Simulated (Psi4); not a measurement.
**MnF2 (SMILES [F][Mn][F]) at UVSXC/DZVP (density fitting)**

Aim: the electrostatic solvation energy at fixed shape (ddPCM, chlorobenzene) of MnF2 at UVSXC/DZVP (density fitting), from 2 runs. 

The calculation is run with Psi4 1.11.

3 further runs of the same task are left out: 1 that didn't finish, 2 set aside as unsound or not needed.

## (1) The structure to begin with

The species is MnF2 (3 atoms), meant as a sextet with charge 0. SMILES: `[F][Mn][F]`. Geometry: a GFN2-xTB relaxation, a rough one for these elements and not checked as a minimum.

Bond lengths: Mn1–F2 1.706 Å, Mn1–F3 1.706 Å. Angles: F2–Mn1–F3 178.7°.

## (2) The charge distribution at UVSXC/DZVP (density fitting)

job.json reads:

```json
{
 "schema_name": "qcschema_input",
 "schema_version": 1,
 "molecule": {
  "schema_name": "qcschema_molecule",
  "schema_version": 2,
  "symbols": ["Mn", "F", "F"],
  "geometry": [-0.0206736, -0.01188638, -0.00032125, -0.01918072, -0.03063246, 3.22340034, 0.03985432, 0.04251884, -3.22307908],
  "molecular_charge": 0,
  "molecular_multiplicity": 6,
  "fix_symmetry": "c1",
  "fix_com": true,
  "fix_orientation": true
 },
 "driver": "energy",
 "model": {
  "method": "vsxc",
  "basis": "DZVP"
 },
 "keywords": {
  "reference": "uks",
  "scf_type": "df",
  "scf_properties": ["ESP_AT_NUCLEI", "WIBERG_LOWDIN_INDICES", "LOWDIN_CHARGES", "DIPOLE"]
 }
}
```

Run with:

```bash
$ psi4 --qcschema job.json -n 1 --memory 1600MB
```

stdout:

```text
Psi4 1.11 release

   => Loading Basis Set <=

    Name: DZVP
    Role: ORBITAL
    Keyword: BASIS

         ---------------------------------------------------------
                                   SCF
                              UKS Reference
                        1 Threads,   1525 MiB Core
         ---------------------------------------------------------

  ==> Geometry <==

    Molecular point group: c1
    Full point group: C1

    Geometry (in Bohr), charge = 0, multiplicity = 6:

       Center              X                  Y                   Z               Mass
    ------------   -----------------  -----------------  -----------------  -----------------
         MN          -0.020673600000    -0.011886380000    -0.000321250000    54.938043910000
         F           -0.019180720000    -0.030632460000     3.223400340000    18.998403162730
         F            0.039854320000     0.042518840000    -3.223079080000    18.998403162730

  Running in c1 symmetry.

  Rotational constants: A =   1642.50852  B =      0.15246  C =      0.15245 [cm^-1]
  Rotational constants: A = 49241166.78169  B =   4570.77975  C =   4570.35551 [MHz]
  Nuclear repulsion =  152.151313776089467

  Charge       = 0
  Multiplicity = 6
  Electrons    = 43
  Nalpha       = 24
  Nbeta        = 19

  ==> Algorithm <==

  SCF Algorithm Type is DF.
  DIIS enabled.
  MOM disabled.
  Fractional occupation disabled.
  Guess Type is SAD.
  Energy threshold   = 1.00e-06
  Density threshold  = 1.00e-06
  Integral threshold = 1.00e-12

  ==> Primary Basis <==

  Basis Set: DZVP
    Blend: DZVP
    Number of shells: 22
    Number of basis functions: 52
    Number of Cartesian functions: 56
    Spherical Harmonics?: true
    Max angular momentum: 2

  ==> DFT Potential <==

   => LibXC <=

    Version 7.1.2

   => Composite Functional: VSXC <=

    VSXC Meta-GGA XC Functional

    Deriv               =              1
    GGA                 =           TRUE
    Meta                =           TRUE

    Exchange Hybrid     =          FALSE
    MP2 Hybrid          =          FALSE

   => Exchange Functionals <=

    1.0000   XC_MGGA_X_GVT4

   => Correlation Functionals <=

    1.0000   XC_MGGA_C_VSXC

   => LibXC Density Thresholds  <==

    XC_MGGA_C_VSXC:  1.00E-15
    XC_MGGA_X_GVT4:  1.00E-15

   => Molecular Quadrature <=

    Radial Scheme          =       TREUTLER
    Pruning Scheme         =           NONE
    Nuclear Scheme         =       TREUTLER

    Blocking Scheme        =         OCTREE
    BS radius alpha        =              1
    Pruning alpha          =              1
    Radial Points          =             75
    Spherical Points       =            302
    Total Points           =          65574
    Total Blocks           =            557
    Max Points             =            256
    Max Functions          =             51
    Weights Tolerance      =       1.00E-15

   => Loading Basis Set <=

    Name: (DZVP AUX)
    Role: JKFIT
    Keyword: DF_BASIS_SCF

  ==> Integral Setup <==

  DFHelper Memory: AOs need 0.010 GiB; user supplied 0.925 GiB.
  SCF_SUBTYPE=INCORE selected. In-core MEM_DF algorithm will be used.
  Using in-core AOs.

  ==> MemDFJK: Density-Fitted J/K Matrices <==

    J tasked:                   Yes
    K tasked:                    No
    wK tasked:                   No
    Memory [MiB]:               947
    Algorithm:                 Core
    Schwarz Cutoff:           1E-12
    Mask sparsity (%):       2.1450
    Fitting Condition:        1E-10

   => Auxiliary Basis Set <=

  Basis Set: (DZVP AUX)
    Blend: DGAUSS-DZVP-MIX
    Number of shells: 108
    Number of basis functions: 418
    Number of Cartesian functions: 563
    Spherical Harmonics?: true
    Max angular momentum: 6

  Cached 100.0% of DFT collocation blocks in 0.192 [GiB].

  Minimum eigenvalue in the overlap matrix is 6.5071995775E-02.
  Reciprocal condition number of the overlap matrix is 2.2259806657E-02.
    Using symmetric orthogonalization.

  ==> Pre-Iterations <==

  SCF Guess: Superposition of Atomic Densities via on-the-fly atomic UHF (no occupation information).

   -------------------------
    Irrep   Nso     Nmo
   -------------------------
     A         52      52
   -------------------------
    Total      52      52
   -------------------------

  ==> Iterations <==

                           Total Energy        Delta E     RMS |[F,P]|

   @DF-UKS iter SAD: -1350.14123871434890   -1.35014e+03   0.00000e+00
   @DF-UKS iter   1: -1344.36209433206318    5.77914e+00   4.96951e-02 DIIS/ADIIS
   @DF-UKS iter   2: -1304.04637263649147    4.03157e+01   1.65623e-01 ADIIS
   @DF-UKS iter   3: -1342.19433549084602   -3.81480e+01   5.63506e-02 DIIS/ADIIS
   @DF-UKS iter   4: -1350.86042707775096   -8.66609e+00   1.38215e-02 DIIS/ADIIS
   @DF-UKS iter   5: -1350.88002108159162   -1.95940e-02   1.08883e-02 DIIS/ADIIS
   @DF-UKS iter   6: -1351.03969574913117   -1.59675e-01   6.92975e-03 DIIS/ADIIS
   @DF-UKS iter   7: -1351.11288251675887   -7.31868e-02   2.94555e-04 DIIS/ADIIS
   @DF-UKS iter   8: -1351.11299685001791   -1.14333e-04   1.39089e-04 DIIS/ADIIS
   @DF-UKS iter   9: -1351.11301778338111   -2.09334e-05   4.49385e-05 DIIS
   @DF-UKS iter  10: -1351.11301918738559   -1.40400e-06   3.59090e-05 DIIS
   @DF-UKS iter  11: -1351.11302069989210   -1.51251e-06   6.15874e-06 DIIS
   @DF-UKS iter  12: -1351.11302074944274   -4.95506e-08   2.40815e-07 DIIS
  Energy and wave function converged.

  ==> Post-Iterations <==

   Electrons on quadrature grid:
      Nalpha   =   24.0000236665 ; deviation = 2.367e-05
      Nbeta    =   19.0000208445 ; deviation = 2.084e-05
      Ntotal   =   43.0000445110 ; deviation = 4.451e-05

   @Spin Contamination Metric:   7.530389922E-03
   @S^2 Expected:                8.750000000E+00
   @S^2 Observed:                8.757530390E+00
   @S   Expected:                2.500000000E+00
   @S   Observed:                2.500000000E+00

    Orbital Energies [Eh]
    ---------------------

    Alpha Occupied:

       1A   -234.726484     2A    -27.176954     3A    -24.332528
       4A    -24.332527     5A    -23.339865     6A    -23.339863
       7A    -23.330419     8A     -3.247286     9A     -2.139138
      10A     -2.139134    11A     -2.125605    12A     -1.073744
      13A     -1.057328    14A     -0.439876    15A     -0.407737
      16A     -0.407723    17A     -0.354225    18A     -0.354220
      19A     -0.353917    20A     -0.342827    21A     -0.342826
      22A     -0.259963    23A     -0.259346    24A     -0.259322

    Alpha Virtual:

      25A     -0.038165    26A      0.024843    27A      0.024905
      28A      0.153438    29A      0.153445    30A      0.167187
      31A      0.179589    32A      0.208596    33A      0.208751
      34A      0.260636    35A      0.742509    36A      0.802885
      37A      0.802898    38A      0.930505    39A      0.966351
      40A      0.966424    41A      1.876908    42A      1.882949
      43A      2.196000    44A      2.206440    45A      2.206458
      46A      2.214732    47A      2.214824    48A      2.227734
      49A      2.227739    50A      2.229504    51A      2.229597
      52A      2.325896

    Beta Occupied:

       1A   -234.725631     2A    -27.086939     3A    -24.327077
       4A    -24.327076     5A    -23.273761     6A    -23.273760
       7A    -23.269853     8A     -3.037458     9A     -1.931024
      10A     -1.931020    11A     -1.929406    12A     -1.060789
      13A     -1.043661    14A     -0.402722    15A     -0.360405
      16A     -0.360392    17A     -0.345877    18A     -0.339140
      19A     -0.339134

    Beta Virtual:

      20A     -0.155758    21A     -0.155725    22A     -0.135198
      23A     -0.117003    24A     -0.116982    25A      0.029001
      26A      0.078276    27A      0.078300    28A      0.177817
      29A      0.201058    30A      0.201114    31A      0.214293
      32A      0.214379    33A      0.217594    34A      0.286472
      35A      0.748773    36A      0.814478    37A      0.814489
      38A      0.942669    39A      0.974965    40A      0.975036
      41A      1.881335    42A      1.894683    43A      2.199464
      44A      2.211661    45A      2.211676    46A      2.225953
      47A      2.226060    48A      2.235177    49A      2.235182
      50A      2.240997    51A      2.241106    52A      2.336408

    Final Occupation by Irrep:
              A
    DOCC [    19 ]
    SOCC [     5 ]
    NA   [    24 ]
    NB   [    19 ]

  @DF-UKS Final Energy: -1351.11302074944274

   => Energetics <=

    Nuclear Repulsion Energy =            152.1513137760894665
    One-Electron Energy =               -2168.3380955029988399
    Two-Electron Energy =                 738.5987438916275778
    DFT Exchange-Correlation Energy =     -73.5249829141610292
    Empirical Dispersion Energy =           0.0000000000000000
    VV10 Nonlocal Energy =                  0.0000000000000000
    Total Energy =                      -1351.1130207494427395

  UHF NO Occupations:
  HONO-2 :   22  A 1.0000000
  HONO-1 :   23  A 1.0000000
  HONO-0 :   24  A 1.0000000
  LUNO+0 :   25  A 0.0029418
  LUNO+1 :   26  A 0.0002740
  LUNO+2 :   27  A 0.0002739
  LUNO+3 :   28  A 0.0000914

Computation Completed

Properties will be evaluated at   0.000000,   0.000000,   0.000000 [a0]

Properties computed using the SCF density matrix

 Electrostatic potentials at the nuclear coordinates:
 ---------------------------------------------
   Center     Electrostatic Potential (a.u.)
 ---------------------------------------------
    1 MN           -109.242376872782
    2  F           -26.581610580104
    3  F           -26.581611636031
 ---------------------------------------------

 Multipole Moments:

 ------------------------------------------------------------------------------------
     Multipole            Electronic (a.u.)      Nuclear  (a.u.)        Total (a.u.)
 ------------------------------------------------------------------------------------

 L = 1.  Multiply by 2.5417464519 to convert [e a0] to [Debye]
 Dipole X            :          0.2998679           -0.3307776           -0.0309097
 Dipole Y            :          0.1724104           -0.1901821           -0.0177717
 Dipole Z            :          0.0046661           -0.0051399           -0.0004738
 Magnitude           :                                                    0.0356576

 ------------------------------------------------------------------------------------
  Lowdin Charges: (a.u.)
   Center  Symbol    Alpha    Beta     Spin     Total
       1    MN    14.51143  9.81413  4.69729  0.67444
       2     F     4.74429  4.59293  0.15135 -0.33722
       3     F     4.74429  4.59293  0.15135 -0.33722

  Total alpha = 24.00000, Total beta = 19.00000, Total charge = -0.00000

  Wiberg Bond Indices using Orthogonal Lowdin Orbitals:

  Total Bond Index:
  Irrep: 1 Size: 3 x 3

                 1                   2                   3

    1     0.00000000000000     1.34971178529918     1.34970620693622
    2     1.34971178529918     0.00000000000000     0.05191385623453
    3     1.34970620693622     0.05191385623453     0.00000000000000

  Alpha Contribution:
  Irrep: 1 Size: 3 x 3

                 1                   2                   3

    1     0.00000000000000     0.57992499951982     0.57992327682549
    2     0.57992499951982     0.00000000000000     0.01792709746315
    3     0.57992327682549     0.01792709746315     0.00000000000000

  Beta Contribution:
  Irrep: 1 Size: 3 x 3

                 1                   2                   3

    1     0.00000000000000     0.76978678577936     0.76978293011073
    2     0.76978678577936     0.00000000000000     0.03398675877138
    3     0.76978293011073     0.03398675877138     0.00000000000000

  Atomic Valences:

 #  #
 Irrep: 1
      1:    2.699417992235396
      2:    1.401625641533704
      3:    1.401620063170747

	total time  =          4 seconds =       0.07 minutes

    Psi4 run time: 0:00:04.49
```

The result, in JSON:

```text
{
 "driver": "energy",
 "model": {
  "method": "vsxc",
  "basis": "DZVP"
 },
 "success": true,
 "return_result": -1351.1130207494427,
 "properties": {
  "calcinfo_nbasis": 52,
  "calcinfo_nmo": 52,
  "calcinfo_nalpha": 24,
  "calcinfo_nbeta": 19,
  "calcinfo_natom": 3,
  "nuclear_repulsion_energy": 152.15131377608947,
  "return_energy": -1351.1130207494427,
  "scf_one_electron_energy": -2168.338095502999,
  "scf_two_electron_energy": 738.5987438916276,
  "scf_xc_energy": -73.52498291416103,
  "scf_dipole_moment": [-0.030909700428758624, -0.017771712113484883, -0.00047377254837088767],
  "scf_total_energy": -1351.1130207494427,
  "scf_iterations": 12
 }
}
```

It took 6 s on 1 thread of Intel Xeon Platinum 8488C (Sapphire Rapids), shared host; peak memory 0.41 GiB.

Atomic charges (e):

| atom | Löwdin |
| --- | --- |
| Mn1 | +0.674 |
| F2 | -0.337 |
| F3 | -0.337 |

(Part 1 of 2 ends here.)
